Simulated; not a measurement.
# PaSb (CsCl type): from the first guess to the electronic structure

What volume does PaSb (CsCl type) take, and is it a metal or an insulator at this level? The pressure is brought towards zero step by step, and the electronic structure follows. The start comes from a prototype table, not from a measured structure.

Program: an electronic-structure code. Level of theory: DFT PBEsol, scalar-relativistic, plane waves, PAW. These are calculated values, not measurements.

## Step 1: The starting structure

The structure is cubic, space group Pm-3m (No. 221). Conventional cell: a = 4.007 Å, b = 4.007 Å, c = 4.007 Å, α = 90.00°, β = 90.00°, γ = 90.00°. Pa (site symmetry m-3m) is surrounded by 8 Sb at 3.47 Å. Sb (site symmetry m-3m) is surrounded by 8 Pa at 3.47 Å.

Coordinates:

```
Pa Sb
1.0
     4.00706    0.00000    0.00000
     0.00000    4.00706    0.00000
     0.00000    0.00000    4.00706
Pa Sb
1 1
Cartesian
  0.0000 0.0000 0.0000
  2.0035 2.0035 2.0035
```

Starting moments: Pa 2.00 μB.

## Step 2: The first run (PBEsol, 6×6×6 mesh)

File input.yaml:

```yaml
crystal:
  lattice:
    - [4.007064848, 0.0, 0.0]
    - [0.0, 4.007064848, 0.0]
    - [0.0, 0.0, 4.007064848]
  atoms:
    - { symbol: Pa, position: [0.0, 0.0, 0.0], spin: 2.0 }
    - { symbol: Sb, position: [0.5, 0.5, 0.5] }
basis:
  ecutwfc: 420
  ecutrho_ratio: 4
kpoints:
  mp_grid: { grid: [6, 6, 6] }
hamiltonian:
  xc: pbesol
scf:
  occupations: { method: gaussian, width: 0.05 }
output:
  forces: true
  stress: true
  eigenvalues: true
  populations: true
magnetization:
  spin_polarized: true
```

Launch:

```
> dft run input.yaml --threads 4 --pin off --max-ram 4096MiB --backend cpu --events-out ev --progress --plain --runs-dir out
```

Log:

```text
Warning: RAYON_NUM_THREADS=4 ignored (pool sized by the plan → 4); use --threads N
Pa: projections on atomic orbitals take those of the free atom [Xe 4f14 5d10] 5f2 6s2 6p6 6d1 7s2, of charge +0.00 (hamiltonian.pseudopotentials.projection_atoms); the dataset's partial waves leave at most 6.5e-5 of an orbital's norm unspanned inside its sphere
band count auto-derived: 24 (N_el = 28.0; filled up to band 14; 19 by the electrons, moments and atoms)
Engine: dft, aarch64-unknown-linux-gnu
Pseudopotentials: kind: paw
Pseudopotential: Pa, paw, valence charge 13, recommended cutoff 420 eV (normal), Pa.paw
Pseudopotential: Sb, paw, valence charge 15, recommended cutoff 420 eV (normal), Sb.paw
Functional definition: PBEsol
  exchange = pbesol_x
  correlation = pbesol_c
Crystal: 2 atoms, lattice volume = 64.340 Å³
Basis set: ecut = 420 eV, 1237 PW (Γ), exchange–correlation on 54×54×54 points (8 copies of the dense FFT grid, shifted against one another)
Bands: 24, of which v1, the nominal top of the filled ones, is band 14 counted from 1 (13 counted from 0)
Symmetry: 48 space group operations
Space group: Pm-3m (ITA 221), of the structure as read, at distance tolerance 4.0e-5 Å
Magnetic group: BNS 221.92 (UNI 1594), of the structure as read, at distance tolerance 4.0e-5 Å
k-points: 20 of 216
Non-local potential: Pa, projectors of the file, l = 0: 3, l = 1: 2, l = 2: 2, l = 3: 3
Non-local potential: Sb, projectors of the file, l = 0: 2, l = 1: 2, l = 2: 2, l = 3: 2
PAW form: soft (Blöchl's): semilocal exchange-correlation on the pseudo side does not see the compensation charge
PAW frozen core: Pa, regenerated for the run's functional, and the local potential with it (the file was generated under x = pbe(κ = 0.804, μ = 0.2195149727645171), c = pbe(β = 0.06672455060314922))
PAW frozen core: Sb, regenerated for the run's functional, and the local potential with it (the file was generated under x = pbe(κ = 0.804, μ = 0.2195149727645171), c = pbe(β = 0.06672455060314922))
PAW one-centre angular grid: Pa, 590 points (default); XC on 64 Gauss nodes
PAW one-centre angular grid: Sb, 590 points (default); XC on 64 Gauss nodes
Initial density: superposition of atomic densities (chi_scale 0.1, normalization cell)
Starting moments: Σ|m| = 2 μB on 1 of 2 sites
Initial wavefunctions: pseudopotential atomic-orbital guess
Functional: x = pbesol(κ = 0.804, μ = 0.12345679012345678), c = pbesol(β = 0.046)
iter 1 solved again at ethr=1.84e-3 eV; its pass at ethr=3.10e-3 eV (dr2=5.15e-1 eV) is discarded
SCF iter   1: F=—  HF=-19875.085394 eV  |F-HF|=—  |Δ(HF+E_count)|=         —  Δρ=2.73e-2 (↑2.73e-2 ↓1.28e-2)  dr2=5.14e-1  dr2_m=1.99e-1  M=1.212 μB ∫|m|=1.311 μB  β_m=0.30  ethr=1.84e-3  ⟨swp⟩=1.0  Hψ=5567  notcnv=0
Mixer restart at iter 1: flushing history
preconditioner: auto → Kerker (q_TF=auto, 2.375 Å⁻¹)  [metal: Δε(μ)=0.018 eV  Ē_g=4.757 eV  σ=0.050 eV  W_gap=0.20  n_scr=18 (ndim 8)  ℏωp=14.6 eV  f_vac=0.000  D(μ)=8.14/eV (n_scr^D=122)]
spin=Collinear: Kerker preconditioning applied to the charge; magnetization (m = ρ↑ − ρ↓) channel mixes plain (no charge-response kernel on spin).
SCF iter   2: F=—  HF=-19875.027493 eV  |F-HF|=—  |Δ(HF+E_count)|=   5.79e-2  Δρ=1.93e-2 (↑1.93e-2 ↓9.15e-3)  dr2=2.84e-1  dr2_m=9.70e-2  M=1.209 μB ∫|m|=1.311 μB  β_m=0.65  ethr=1.84e-3  ⟨swp⟩=2.0  Hψ=1329  notcnv=0
SCF iter   3: F=—  HF=-19874.955382 eV  |F-HF|=—  |Δ(HF+E_count)|=   7.21e-2  Δρ=3.22e-3 (↑3.22e-3 ↓1.77e-3)  dr2=5.76e-3  dr2_m=2.11e-3  M=1.265 μB ∫|m|=1.378 μB  β_m=0.82  ethr=1.01e-3  ⟨swp⟩=2.4  Hψ=1742  notcnv=0  defer=10
SCF iter   4: F=—  HF=-19874.980181 eV  |F-HF|=—  |Δ(HF+E_count)|=   2.48e-2  Δρ=3.49e-3 (↑3.49e-3 ↓1.64e-3)  dr2=4.89e-3  dr2_m=3.21e-3  M=1.410 μB ∫|m|=1.524 μB  β_m=0.91  ethr=2.06e-5  ⟨swp⟩=2.0  Hψ=1998  notcnv=0  defer=33
SCF iter   5: F=—  HF=-19875.009046 eV  |F-HF|=—  |Δ(HF+E_count)|=   2.89e-2  Δρ=9.28e-4 (↑9.28e-4 ↓8.39e-4)  dr2=1.45e-3  dr2_m=2.11e-4  M=1.610 μB ∫|m|=1.744 μB  β_m=0.96  ethr=1.75e-5  ⟨swp⟩=2.1  Hψ=1878  notcnv=0  defer=45
SCF iter   6: F=—  HF=-19875.012363 eV  |F-HF|=—  |Δ(HF+E_count)|=   3.32e-3  Δρ=3.80e-4 (↑3.80e-4 ↓3.43e-4)  dr2=1.85e-4  dr2_m=4.78e-5  M=1.665 μB ∫|m|=1.809 μB  β_m=0.98  ethr=5.18e-6  ⟨swp⟩=2.0  Hψ=1934  notcnv=0  defer=57
SCF iter   7: F=—  HF=-19875.012833 eV  |F-HF|=—  |Δ(HF+E_count)|=   4.70e-4  Δρ=2.35e-4 (↑2.35e-4 ↓1.79e-4)  dr2=1.09e-5  dr2_m=2.35e-5  M=1.690 μB ∫|m|=1.838 μB  β_m=0.99  ethr=6.61e-7  ⟨swp⟩=2.0  Hψ=1566  notcnv=0  defer=57
SCF iter   8: F=—  HF=-19875.012915 eV  |F-HF|=—  |Δ(HF+E_count)|=   8.17e-5  Δρ=4.61e-5 (↑4.55e-5 ↓4.61e-5)  dr2=4.33e-6  dr2_m=6.29e-7  M=1.707 μB ∫|m|=1.858 μB  β_m=0.99  ethr=3.90e-8  ⟨swp⟩=2.7  Hψ=1693  notcnv=0  defer=56
SCF iter   9: F=—  HF=-19875.012920 eV  |F-HF|=—  |Δ(HF+E_count)|=   5.18e-6  Δρ=3.46e-5 (↑3.46e-5 ↓5.87e-6)  dr2=8.85e-7  dr2_m=1.98e-7  M=1.712 μB ∫|m|=1.863 μB  β_m=1.00  ethr=1.55e-8  ⟨swp⟩=2.6  Hψ=1544  notcnv=0  defer=54
SCF iter  10: F=—  HF=-19875.012921 eV  |F-HF|=—  |Δ(HF+E_count)|=   1.28e-6  Δρ=8.38e-6 (↑8.38e-6 ↓5.34e-6)  dr2=1.95e-8  dr2_m=2.64e-8  M=1.710 μB ∫|m|=1.861 μB  β_m=1.00  ethr=3.16e-9  ⟨swp⟩=2.0  Hψ=1541  notcnv=0  defer=54
iter 11 did not close the SCF: its close was put off for a magnetic moment that had not settled (scf_convergence_deferred on its scf_iter line)
SCF iter  11: F=-19875.012921 eV  HF=-19875.012921 eV  |F-HF|=4.82e-8  |Δ(HF+E_count)|=   7.59e-8  Δρ=8.82e-6 (↑8.82e-6 ↓2.18e-6)  dr2=6.69e-8  dr2_m=1.45e-8  M=1.711 μB ∫|m|=1.862 μB  β_m=1.00  ethr=6.96e-11  ⟨swp⟩=5.0  Hψ=3301  notcnv=0
SCF iter  12: F=-19875.012921 eV  HF=-19875.012921 eV  |F-HF|=2.22e-9  |Δ(HF+E_count)|=  2.18e-10  Δρ=1.83e-6 (↑1.83e-6 ↓4.50e-7)  dr2=3.02e-9  dr2_m=5.84e-10  M=1.711 μB ∫|m|=1.862 μB  ethr=6.96e-11  ⟨swp⟩=1.9  Hψ=2589  notcnv=0
SCF 1 converged in 12 iterations: F = -19875.012921 eV  dr2 = 3.02e-9
the search or the solves at the SCF's close seem to have found levels that the self-consistency loop had missed (the run counts 1). By its estimate they hold under 1e-12 electrons; where the run keeps them, the occupations were computed again with them
SCF converged after 12 iterations
Magnetization: 1.7108 μB (14.8554 up, 13.1446 down)
Absolute magnetization: 1.8636 μB (∫|ρ↑−ρ↓|, with the PAW one-centre terms)
Spin contamination: 0.0167 ħ² per cell (⟨S²⟩ above its minimum at these occupations)
Per-site moments (μB) at R_I (Å): [(1.329414745514709, 1.4314657306040974), (-0.06855469683746433, 1.4314657306040974)]
Free energy (F): -19875.012921 eV
Harris-Foulkes:  -19875.012921 eV  (|F-HF|=2.22e-9)
Internal energy: -19875.003351 eV  (E = F + TS)
E sigma→0 (E₀):  -19875.008136 eV
Entropy (-TS):   -0.009571 eV (-4.785 meV/atom)
Fermi energy:    12.175960 eV
--- Per-component energies (eV) ---
  E_band       = -170.846704
  E_kinetic    = 447.258285
  E_local      = -2018.900154  (includes V_loc(G=0)·N_el)
  E_nonlocal   = 563.337969
  E_hartree    = 855.129412
  E_xc         = -365.739981
  E_vxc        = -268.017811  (∫ρ·V_xc dr)
  E_paw        = -16786.011645  (= ΣΔE_a)
  E_vpaw       = -604.783005  (= ΣTr[D̂ρ^β])
  E_aug_tail   = 0.000002  (compensation charges beyond the density's cutoff)
  E_ewald      = -2570.566858
  E_core_change = 0.489619  (= ΣΔE_core)
  E_smearing   = -0.009571  (= −TS)
  E_closure    = 0.000000  (closes the sum)
  Σ components = -19875.012921   (vs F -19875.012921, Δ=0.00e0)
--- Forces (eV/Å), atoms counted from 1 ---
  atom   1  Pa    -0.00000000    -0.00000000     0.00000000
  atom   2  Sb     0.00000000    -0.00000000    -0.00000000
  max |Σ_I F_I| component: 1.05e-29 eV/Å
--- Stress (GPa, compression-positive) ---
      -14.182051       0.000000       0.000000
        0.000000     -14.182051      -0.000000
        0.000000      -0.000000     -14.182051
  P = ⅓ Tr σ = -14.1821 GPa (-141.821 kbar)
--- Band table (eV; the first three rows and the last of 40) ---
  k-point 0 ↑: bands = ["-30.5042", "-16.0932", "-16.0932", "-16.0932", "-16.0899", "-16.0899", "-6.7758", "-6.7758", "-6.7758", "2.0900", "10.7283", "10.7283", "11.4853", "11.4853", "11.4853", "12.4431", "12.4431", "12.4431", "12.5959", "13.9219", "13.9482", "13.9482", "13.9482", "15.2664"]
  k-point 1 ↑: bands = ["-30.5009", "-16.0942", "-16.0942", "-16.0931", "-16.0898", "-16.0872", "-6.8948", "-6.7637", "-6.7637", "2.3826", "9.8322", "10.8470", "11.4105", "11.4105", "11.5294", "12.3848", "12.4599", "12.4599", "12.5698", "13.3676", "13.3676", "13.5354", "15.3420", "15.7272"]
  k-point 2 ↑: bands = ["-30.4945", "-16.0962", "-16.0962", "-16.0929", "-16.0896", "-16.0818", "-7.1199", "-6.7392", "-6.7392", "3.0835", "8.0682", "11.1456", "11.1964", "11.1964", "12.0417", "12.2124", "12.4606", "12.4606", "12.5204", "12.8918", "12.8918", "14.6478", "15.4948", "17.1533"]
  k-point 19 ↓: bands = ["-29.8220", "-16.1157", "-16.1157", "-16.1157", "-16.0887", "-16.0887", "-6.4176", "-6.4176", "-6.4176", "4.3440", "8.4867", "8.4867", "8.4867", "13.1443", "13.1443", "13.1443", "13.2785", "13.2785", "13.2785", "13.3786", "16.7516", "16.7516", "16.7516", "18.0526"]
--- Löwdin populations: 2 sites ---
  site symbol       q [e]    m [muB]
     0     Pa     13.0874     1.8314
     1     Sb     14.8689    -0.1295
  spilling = 0.001561 (of n_electrons = 28.000000)
```

Run time: 4.7 s. Hardware: 4 threads of Arm Neoverse N1, shared host; peak memory 0.46 GiB.

Read off: volume 32.170 Å³/atom, pressure -14.18 GPa, metallic, moments in the atoms' spheres Pa 1.33; Sb -0.07 μB.

## Step 3: Volume 30.561 Å³/atom (PBEsol, 6×6×6 mesh)

Edit input.yaml of step 2 so:

```diff
@@ -2,7 +2,7 @@
   lattice:
-    - [4.007064848, 0.0, 0.0]
-    - [0.0, 4.007064848, 0.0]
-    - [0.0, 0.0, 4.007064848]
+    - [3.9391353716, 0.0, 0.0]
+    - [0.0, 3.9391353716, 0.0]
+    - [0.0, 0.0, 3.9391353716]
   atoms:
-    - { symbol: Pa, position: [0.0, 0.0, 0.0], spin: 2.0 }
+    - { symbol: Pa, position: [0.0, 0.0, 0.0], spin: 1.46 }
     - { symbol: Sb, position: [0.5, 0.5, 0.5] }
```

Launch:

```
> dft run input.yaml --threads 4 --pin off --max-ram 4096MiB --backend cpu --events-out ev --progress --plain --runs-dir out
```

Log:

```text
Warning: RAYON_NUM_THREADS=4 ignored (pool sized by the plan → 4); use --threads N
Pa: projections on atomic orbitals take those of the free atom [Xe 4f14 5d10] 5f2 6s2 6p6 6d1 7s2, of charge +0.00 (hamiltonian.pseudopotentials.projection_atoms); the dataset's partial waves leave at most 6.5e-5 of an orbital's norm unspanned inside its sphere
band count auto-derived: 24 (N_el = 28.0; filled up to band 14; 19 by the electrons, moments and atoms)
[... 7 set-up lines as earlier in the session ...]
Crystal: 2 atoms, lattice volume = 61.123 Å³
Basis set: ecut = 420 eV, 1213 PW (Γ), exchange–correlation on 54×54×54 points (8 copies of the dense FFT grid, shifted against one another)
Bands: 24, of which v1, the nominal top of the filled ones, is band 14 counted from 1 (13 counted from 0)
[... 1 set-up line as earlier in the session ...]
Space group: Pm-3m (ITA 221), of the structure as read, at distance tolerance 3.9e-5 Å
Magnetic group: BNS 221.92 (UNI 1594), of the structure as read, at distance tolerance 3.9e-5 Å
k-points: 20 of 216
[... 8 set-up lines as earlier in the session ...]
Starting moments: Σ|m| = 1.46 μB on 1 of 2 sites
[... 2 set-up lines as earlier in the session ...]
iter 1 solved again at ethr=1.76e-3 eV; its pass at ethr=3.10e-3 eV (dr2=4.93e-1 eV) is discarded
SCF iter   1: F=—  HF=-19875.418834 eV  |F-HF|=—  |Δ(HF+E_count)|=         —  Δρ=3.22e-2 (↑3.22e-2 ↓1.52e-2)  dr2=4.93e-1  dr2_m=2.80e-1  M=0.800 μB ∫|m|=0.862 μB  β_m=0.30  ethr=1.76e-3  ⟨swp⟩=1.0  Hψ=5619  notcnv=0
Mixer restart at iter 1: flushing history
preconditioner: auto → Kerker (q_TF=auto, 2.395 Å⁻¹)  [metal: Δε(μ)=0.017 eV  Ē_g=4.840 eV  σ=0.050 eV  W_gap=0.19  n_scr=18 (ndim 8)  ℏωp=15.0 eV  f_vac=0.000  D(μ)=6.58/eV (n_scr^D=80)]
spin=Collinear: Kerker preconditioning applied to the charge; magnetization (m = ρ↑ − ρ↓) channel mixes plain (no charge-response kernel on spin).
SCF iter   2: F=—  HF=-19875.343023 eV  |F-HF|=—  |Δ(HF+E_count)|=   7.58e-2  Δρ=2.30e-2 (↑2.30e-2 ↓1.08e-2)  dr2=2.79e-1  dr2_m=1.39e-1  M=0.800 μB ∫|m|=0.863 μB  β_m=0.65  ethr=1.76e-3  ⟨swp⟩=2.0  Hψ=1328  notcnv=0
SCF iter   3: F=—  HF=-19875.240682 eV  |F-HF|=—  |Δ(HF+E_count)|=   1.02e-1  Δρ=2.57e-3 (↑2.57e-3 ↓1.73e-3)  dr2=3.43e-3  dr2_m=1.48e-3  M=0.845 μB ∫|m|=0.916 μB  β_m=0.82  ethr=9.97e-4  ⟨swp⟩=2.4  Hψ=1805  notcnv=0
SCF iter   4: F=—  HF=-19875.252608 eV  |F-HF|=—  |Δ(HF+E_count)|=   1.19e-2  Δρ=2.05e-3 (↑2.05e-3 ↓9.00e-4)  dr2=2.43e-3  dr2_m=7.53e-4  M=0.911 μB ∫|m|=0.986 μB  β_m=0.91  ethr=1.22e-5  ⟨swp⟩=2.0  Hψ=2054  notcnv=0  defer=49
SCF iter   5: F=—  HF=-19875.264323 eV  |F-HF|=—  |Δ(HF+E_count)|=   1.17e-2  Δρ=1.56e-3 (↑1.56e-3 ↓8.25e-4)  dr2=1.66e-3  dr2_m=5.34e-4  M=0.997 μB ∫|m|=1.080 μB  β_m=0.96  ethr=8.67e-6  ⟨swp⟩=2.0  Hψ=1870  notcnv=0  defer=49
SCF iter   6: F=—  HF=-19875.274062 eV  |F-HF|=—  |Δ(HF+E_count)|=         —  Δρ=1.80e-3 (↑1.72e-3 ↓1.80e-3)  dr2=3.25e-4  dr2_m=1.70e-3  M=1.234 μB ∫|m|=1.328 μB  β_m=0.96  ethr=5.92e-6  ⟨swp⟩=2.2  Hψ=1887  notcnv=0  defer=56
Mixer restart at iter 6: flushing history
SCF iter   7: F=—  HF=-19875.276540 eV  |F-HF|=—  |Δ(HF+E_count)|=   2.48e-3  Δρ=1.68e-3 (↑1.68e-3 ↓1.51e-3)  dr2=2.28e-4  dr2_m=1.39e-3  M=1.328 μB ∫|m|=1.427 μB  β_m=0.46  ethr=1.16e-6  ⟨swp⟩=3.0  Hψ=1652  notcnv=0  defer=55
[... 1 line left out ...]
SCF iter   9: F=—  HF=-19875.282053 eV  |F-HF|=—  |Δ(HF+E_count)|=   2.60e-3  Δρ=1.02e-3 (↑1.02e-3 ↓6.28e-4)  dr2=3.37e-4  dr2_m=3.45e-4  M=1.510 μB ∫|m|=1.624 μB  β_m=0.99  ethr=8.16e-7  ⟨swp⟩=2.1  Hψ=1667  notcnv=0  defer=66
SCF iter  10: F=—  HF=-19875.282043 eV  |F-HF|=—  |Δ(HF+E_count)|=   9.47e-6  Δρ=1.19e-3 (↑1.19e-3 ↓1.05e-3)  dr2=1.00e-4  dr2_m=6.91e-4  M=1.500 μB ∫|m|=1.614 μB  β_m=0.50  ethr=8.16e-7  ⟨swp⟩=2.0  Hψ=1537  notcnv=0  defer=70
SCF iter  11: F=—  HF=-19875.283380 eV  |F-HF|=—  |Δ(HF+E_count)|=   1.34e-3  Δρ=4.94e-4 (↑4.46e-4 ↓4.94e-4)  dr2=4.17e-5  dr2_m=1.19e-4  M=1.556 μB ∫|m|=1.677 μB  β_m=0.82  ethr=3.58e-7  ⟨swp⟩=2.2  Hψ=1826  notcnv=0  defer=70
SCF iter  12: F=—  HF=-19875.283701 eV  |F-HF|=—  |Δ(HF+E_count)|=   3.21e-4  Δρ=8.34e-4 (↑8.34e-4 ↓7.38e-4)  dr2=1.49e-5  dr2_m=3.43e-4  M=1.634 μB ∫|m|=1.766 μB  β_m=0.98  ethr=1.49e-7  ⟨swp⟩=3.2  Hψ=2127  notcnv=0  defer=70  recentre
SCF iter  13: F=—  HF=-19875.283860 eV  |F-HF|=—  |Δ(HF+E_count)|=   1.59e-4  Δρ=1.81e-4 (↑1.81e-4 ↓1.78e-4)  dr2=3.93e-6  dr2_m=1.69e-5  M=1.604 μB ∫|m|=1.731 μB  β_m=0.99  ethr=5.32e-8  ⟨swp⟩=2.9  Hψ=1794  notcnv=0  defer=68
SCF iter  14: F=—  HF=-19875.283860 eV  |F-HF|=—  |Δ(HF+E_count)|=   5.30e-7  Δρ=1.22e-4 (↑1.22e-4 ↓1.22e-4)  dr2=5.43e-7  dr2_m=8.22e-6  M=1.609 μB ∫|m|=1.736 μB  β_m=0.99  ethr=1.40e-8  ⟨swp⟩=2.0  Hψ=1518  notcnv=0  defer=68
SCF iter  15: F=—  HF=-19875.283861 eV  |F-HF|=—  |Δ(HF+E_count)|=   9.27e-7  Δρ=1.04e-5 (↑9.78e-6 ↓1.04e-5)  dr2=1.17e-8  dr2_m=5.43e-8  M=1.606 μB ∫|m|=1.732 μB  β_m=1.00  ethr=1.94e-9  ⟨swp⟩=2.0  Hψ=1544  notcnv=0  defer=68
iter 16 did not close the SCF: its close was put off for a magnetic moment that had not settled (scf_convergence_deferred on its scf_iter line)
SCF iter  16: F=-19875.283861 eV  HF=-19875.283861 eV  |F-HF|=2.08e-8  |Δ(HF+E_count)|=   1.83e-8  Δρ=4.52e-6 (↑4.52e-6 ↓1.43e-6)  dr2=2.75e-8  dr2_m=2.09e-9  M=1.606 μB ∫|m|=1.732 μB  β_m=1.00  ethr=4.19e-11  ⟨swp⟩=6.0  Hψ=3613  notcnv=0
SCF iter  17: F=-19875.283861 eV  HF=-19875.283861 eV  |F-HF|=1.16e-10  |Δ(HF+E_count)|=   2.40e-9  Δρ=5.13e-7 (↑5.13e-7 ↓1.77e-7)  dr2=2.10e-10  dr2_m=5.11e-11  M=1.606 μB ∫|m|=1.732 μB  ethr=4.19e-11  ⟨swp⟩=1.6  Hψ=2588  notcnv=0
SCF 1 converged in 17 iterations: F = -19875.283861 eV  dr2 = 2.10e-10
SCF converged after 17 iterations
Magnetization: 1.6056 μB (14.8028 up, 13.1972 down)
Absolute magnetization: 1.7341 μB (∫|ρ↑−ρ↓|, with the PAW one-centre terms)
Spin contamination: 0.0130 ħ² per cell (⟨S²⟩ above its minimum at these occupations)
Per-site moments (μB) at R_I (Å): [(1.2280756521324936, 1.4071989115599752), (-0.0561218979820855, 1.4071989115599752)]
Free energy (F): -19875.283861 eV
Harris-Foulkes:  -19875.283861 eV  (|F-HF|=1.16e-10)
Internal energy: -19875.275327 eV  (E = F + TS)
E sigma→0 (E₀):  -19875.279594 eV
Entropy (-TS):   -0.008534 eV (-4.267 meV/atom)
Fermi energy:    12.984169 eV
--- Per-component energies (eV) ---
  E_band       = -149.363069
  E_kinetic    = 449.176082
  E_local      = -1952.756597  (includes V_loc(G=0)·N_el)
  E_nonlocal   = 562.306440
  E_hartree    = 832.837487
  E_xc         = -367.015875
  E_vxc        = -269.679559  (∫ρ·V_xc dr)
  E_paw        = -16785.416798  (= ΣΔE_a)
  E_vpaw       = -604.084682  (= ΣTr[D̂ρ^β])
  E_aug_tail   = 0.000002  (compensation charges beyond the density's cutoff)
  E_ewald      = -2614.895687
  E_core_change = 0.489619  (= ΣΔE_core)
  E_smearing   = -0.008534  (= −TS)
  E_closure    = -0.000000  (closes the sum)
  Σ components = -19875.283861   (vs F -19875.283861, Δ=0.00e0)
--- Forces (eV/Å), atoms counted from 1 ---
  atom   1  Pa    -0.00000000     0.00000000    -0.00000000
  atom   2  Sb     0.00000000    -0.00000000     0.00000000
  max |Σ_I F_I| component: 4.58e-29 eV/Å
--- Stress (GPa, compression-positive) ---
      -12.655753       0.000000       0.000000
        0.000000     -12.655753       0.000000
        0.000000       0.000000     -12.655753
  P = ⅓ Tr σ = -12.6558 GPa (-126.558 kbar)
--- Band table (eV; the first three rows and the last of 40) ---
  k-point 0 ↑: bands = ["-29.6459", "-15.3195", "-15.3195", "-15.3195", "-15.3165", "-15.3165", "-5.8984", "-5.8984", "-5.8984", "2.6551", "11.4076", "11.4076", "12.2681", "12.2681", "12.2681", "13.2562", "13.2562", "13.2562", "13.4486", "14.9227", "14.9227", "14.9227", "15.1518", "16.2224"]
  k-point 1 ↑: bands = ["-29.6418", "-15.3207", "-15.3207", "-15.3194", "-15.3164", "-15.3132", "-6.0426", "-5.8834", "-5.8834", "2.9805", "10.5644", "11.5327", "12.1816", "12.1816", "12.2888", "13.1898", "13.2747", "13.2747", "13.4199", "14.2791", "14.2791", "14.5384", "16.3025", "16.9198"]
  k-point 2 ↑: bands = ["-29.6335", "-15.3234", "-15.3234", "-15.3192", "-15.3161", "-15.3065", "-6.3126", "-5.8531", "-5.8531", "3.7605", "8.7364", "11.8496", "11.9357", "11.9357", "12.8438", "12.9946", "13.2824", "13.2824", "13.3656", "13.7703", "13.7703", "15.6627", "16.4644", "18.3109"]
  k-point 19 ↓: bands = ["-28.9974", "-15.3424", "-15.3424", "-15.3424", "-15.3094", "-15.3094", "-5.6289", "-5.6289", "-5.6289", "5.1241", "9.0511", "9.0511", "9.0511", "13.9254", "13.9254", "13.9254", "14.1035", "14.1035", "14.1035", "14.2414", "17.7862", "17.7862", "17.7862", "19.1385"]
--- Löwdin populations: 2 sites ---
  site symbol       q [e]    m [muB]
     0     Pa     13.1652     1.7113
     1     Sb     14.7920    -0.1132
  spilling = 0.001529 (of n_electrons = 28.000000)
```

Run time: 5.9 s. Hardware: 4 threads of Arm Neoverse N1, shared host; peak memory 0.46 GiB.

Read off: volume 30.561 Å³/atom, pressure -12.66 GPa, no gap, moments in the atoms' spheres Pa 1.23; Sb -0.06 μB.

[end of part 1 of 3]
